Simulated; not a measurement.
# Molecular dynamics of Cu$_{3}$Rh$_{4}$O$_{8}$, charge -1

Input:

```yaml
accuracy: low
crystal:
  lattice:
    - [-3.10575, -1.793106, 5.778883]
    - [3.10575, -1.793106, 5.778883]
    - [0.0, 3.586211, 5.778883]
  atoms:
    - { symbol: Rh, position: [0.5, 0.5, 0.5] }
    - { symbol: O, position: [0.111, 0.111, 0.111] }
    - { symbol: O, position: [0.889, 0.889, 0.889] }
    - { symbol: Cu, position: [0.5, 0.5, 0.0] }
    - { symbol: Rh, position: [0.0, 0.0, 0.5] }
    - { symbol: O, position: [0.611, 0.611, 0.111] }
    - { symbol: O, position: [0.389, 0.389, 0.889] }
    - { symbol: Cu, position: [0.5, 0.0, 0.5] }
    - { symbol: Rh, position: [0.0, 0.5, 0.0] }
    - { symbol: O, position: [0.611, 0.111, 0.611] }
    - { symbol: O, position: [0.389, 0.889, 0.389] }
    - { symbol: Cu, position: [0.0, 0.5, 0.5] }
    - { symbol: Rh, position: [0.5, 0.0, 0.0] }
    - { symbol: O, position: [0.111, 0.611, 0.611] }
    - { symbol: O, position: [0.889, 0.389, 0.389] }
total_charge: -1
basis:
  ecutwfc: 420.0
kpoints:
  mp_grid: { grid: [2, 2, 2] }
hamiltonian:
  xc: pbe
  dispersion: d3bj
scf:
  occupations: { method: fermi_dirac, width: 0.05 }
  lower_state_search: "off"
md:
  timestep: 1
  n_steps: 110
  ensemble: nve
  temperature: 1000.0
  initial_velocities: maxwell_boltzmann
  seed: 996788
```

Launched with:

```bash
$ dft run input.yaml --threads 2 --pin off --max-ram 5120MiB --backend cpu --events-out ev --progress --plain --runs-dir out
```

It starts from an unrelaxed structure (largest force component 1.42 eV/Å).

Output, in part (step lines):

```
md step     0: t =     0.00 fs  T =  1000.0 K  F+E_penalty+E_count = -50008.51228754 eV  E_kin = 1.809640 eV  conserved = -50006.70264755 eV  (17 SCF iters)
md step     1: t =     1.00 fs  T =   999.4 K  F+E_penalty+E_count = -50008.51121843 eV  E_kin = 1.808566 eV  conserved = -50006.70265249 eV  (11 SCF iters)
md step     2: t =     2.00 fs  T =   989.8 K  F+E_penalty+E_count = -50008.49373111 eV  E_kin = 1.791104 eV  conserved = -50006.70262693 eV  (11 SCF iters)
md step     3: t =     3.00 fs  T =   971.3 K  F+E_penalty+E_count = -50008.46028485 eV  E_kin = 1.757714 eV  conserved = -50006.70257087 eV  (11 SCF iters)
md step     4: t =     4.00 fs  T =   944.6 K  F+E_penalty+E_count = -50008.41185337 eV  E_kin = 1.709368 eV  conserved = -50006.70248498 eV  (11 SCF iters)
md step     5: t =     5.00 fs  T =   910.4 K  F+E_penalty+E_count = -50008.34991198 eV  E_kin = 1.647541 eV  conserved = -50006.70237073 eV  (4 SCF iters)
md step     6: t =     6.00 fs  T =   869.9 K  F+E_penalty+E_count = -50008.27641428 eV  E_kin = 1.574184 eV  conserved = -50006.70222989 eV  (4 SCF iters)
md step     7: t =     7.00 fs  T =   824.3 K  F+E_penalty+E_count = -50008.19375901 eV  E_kin = 1.491695 eV  conserved = -50006.70206429 eV  (4 SCF iters)
[... lines left out ...]
md step   110: t =   110.00 fs  T =   510.4 K  F+E_penalty+E_count = -50007.62501896 eV  E_kin = 0.923564 eV  conserved = -50006.70145541 eV  (12 SCF iters)
```

The steps, from the saved trajectory:

| time (fs) | T (K) | potential energy less start (eV) | conserved less start (meV/atom) |
| --- | --- | --- | --- |
| 0.0 | 1000 | 0.000 | 0.00 |
| 3.0 | 971 | 0.052 | 0.01 |
| 6.0 | 870 | 0.236 | 0.03 |
| 9.0 | 724 | 0.500 | 0.06 |
| 12.0 | 580 | 0.761 | 0.11 |
| 15.0 | 488 | 0.929 | 0.13 |
| 18.0 | 474 | 0.954 | 0.12 |
| 21.0 | 522 | 0.867 | 0.07 |
| 24.0 | 579 | 0.763 | 0.03 |
| 27.0 | 594 | 0.735 | 0.01 |
| 30.0 | 551 | 0.814 | 0.03 |
| 33.0 | 470 | 0.960 | 0.07 |
| 36.0 | 396 | 1.094 | 0.11 |
| 39.0 | 369 | 1.144 | 0.11 |
| 42.0 | 398 | 1.091 | 0.10 |
| 45.0 | 464 | 0.971 | 0.07 |
| 48.0 | 534 | 0.843 | 0.04 |
| 51.0 | 579 | 0.762 | 0.03 |
| 54.0 | 581 | 0.758 | 0.03 |
| 57.0 | 545 | 0.824 | 0.06 |
| 60.0 | 505 | 0.898 | 0.10 |
| 63.0 | 505 | 0.897 | 0.12 |
| 66.0 | 570 | 0.779 | 0.10 |
| 69.0 | 676 | 0.587 | 0.06 |
| 72.0 | 773 | 0.411 | 0.02 |
| 75.0 | 817 | 0.332 | 0.01 |
| 78.0 | 786 | 0.388 | 0.01 |
| 81.0 | 689 | 0.564 | 0.04 |
| 84.0 | 563 | 0.792 | 0.09 |
| 87.0 | 459 | 0.981 | 0.12 |
| 90.0 | 423 | 1.047 | 0.14 |
| 93.0 | 469 | 0.962 | 0.11 |
| 96.0 | 570 | 0.778 | 0.06 |
| 99.0 | 670 | 0.598 | 0.02 |
| 102.0 | 714 | 0.518 | 0.00 |
| 105.0 | 681 | 0.578 | 0.01 |
| 108.0 | 587 | 0.749 | 0.05 |

All steps were run. The conserved energy stayed within 0.14 meV per atom of its start (net change 0.08 meV per atom), so the integration is sound. A run of 0.11 ps of so small a system gives no equilibrium averages. Limits of this set-up: coarse k mesh, low accuracy level, charged cell in a uniform background, uncorrected.

Mean squared displacements from the first frame to the last, about the centre of mass: Rh 0.01 Å², O 0.02 Å², Cu 0.04 Å².

Last frame:

```xyz
15
Lattice="-3.1058 -1.7931 5.7789 3.1058 -1.7931 5.7789 0.0000 3.5862 5.7789" Properties=species:S:1:pos:R:3
Rh 0.043 0.017 8.616
O -0.026 -0.052 1.914
O -0.056 -0.044 15.409
Cu 0.166 -1.683 5.702
Rh -0.016 1.761 2.887
O 0.050 -1.773 7.718
O 0.101 1.774 9.644
Cu -1.513 0.813 5.709
Rh 1.550 -0.842 2.885
O -1.567 0.804 7.470
O 1.563 -0.952 9.598
Cu 1.343 0.956 5.893
Rh -1.587 -0.985 2.979
O 1.518 1.019 7.777
O -1.502 -0.796 9.750
```

Run time: 8.2 min on 2 CPU threads of a shared host.
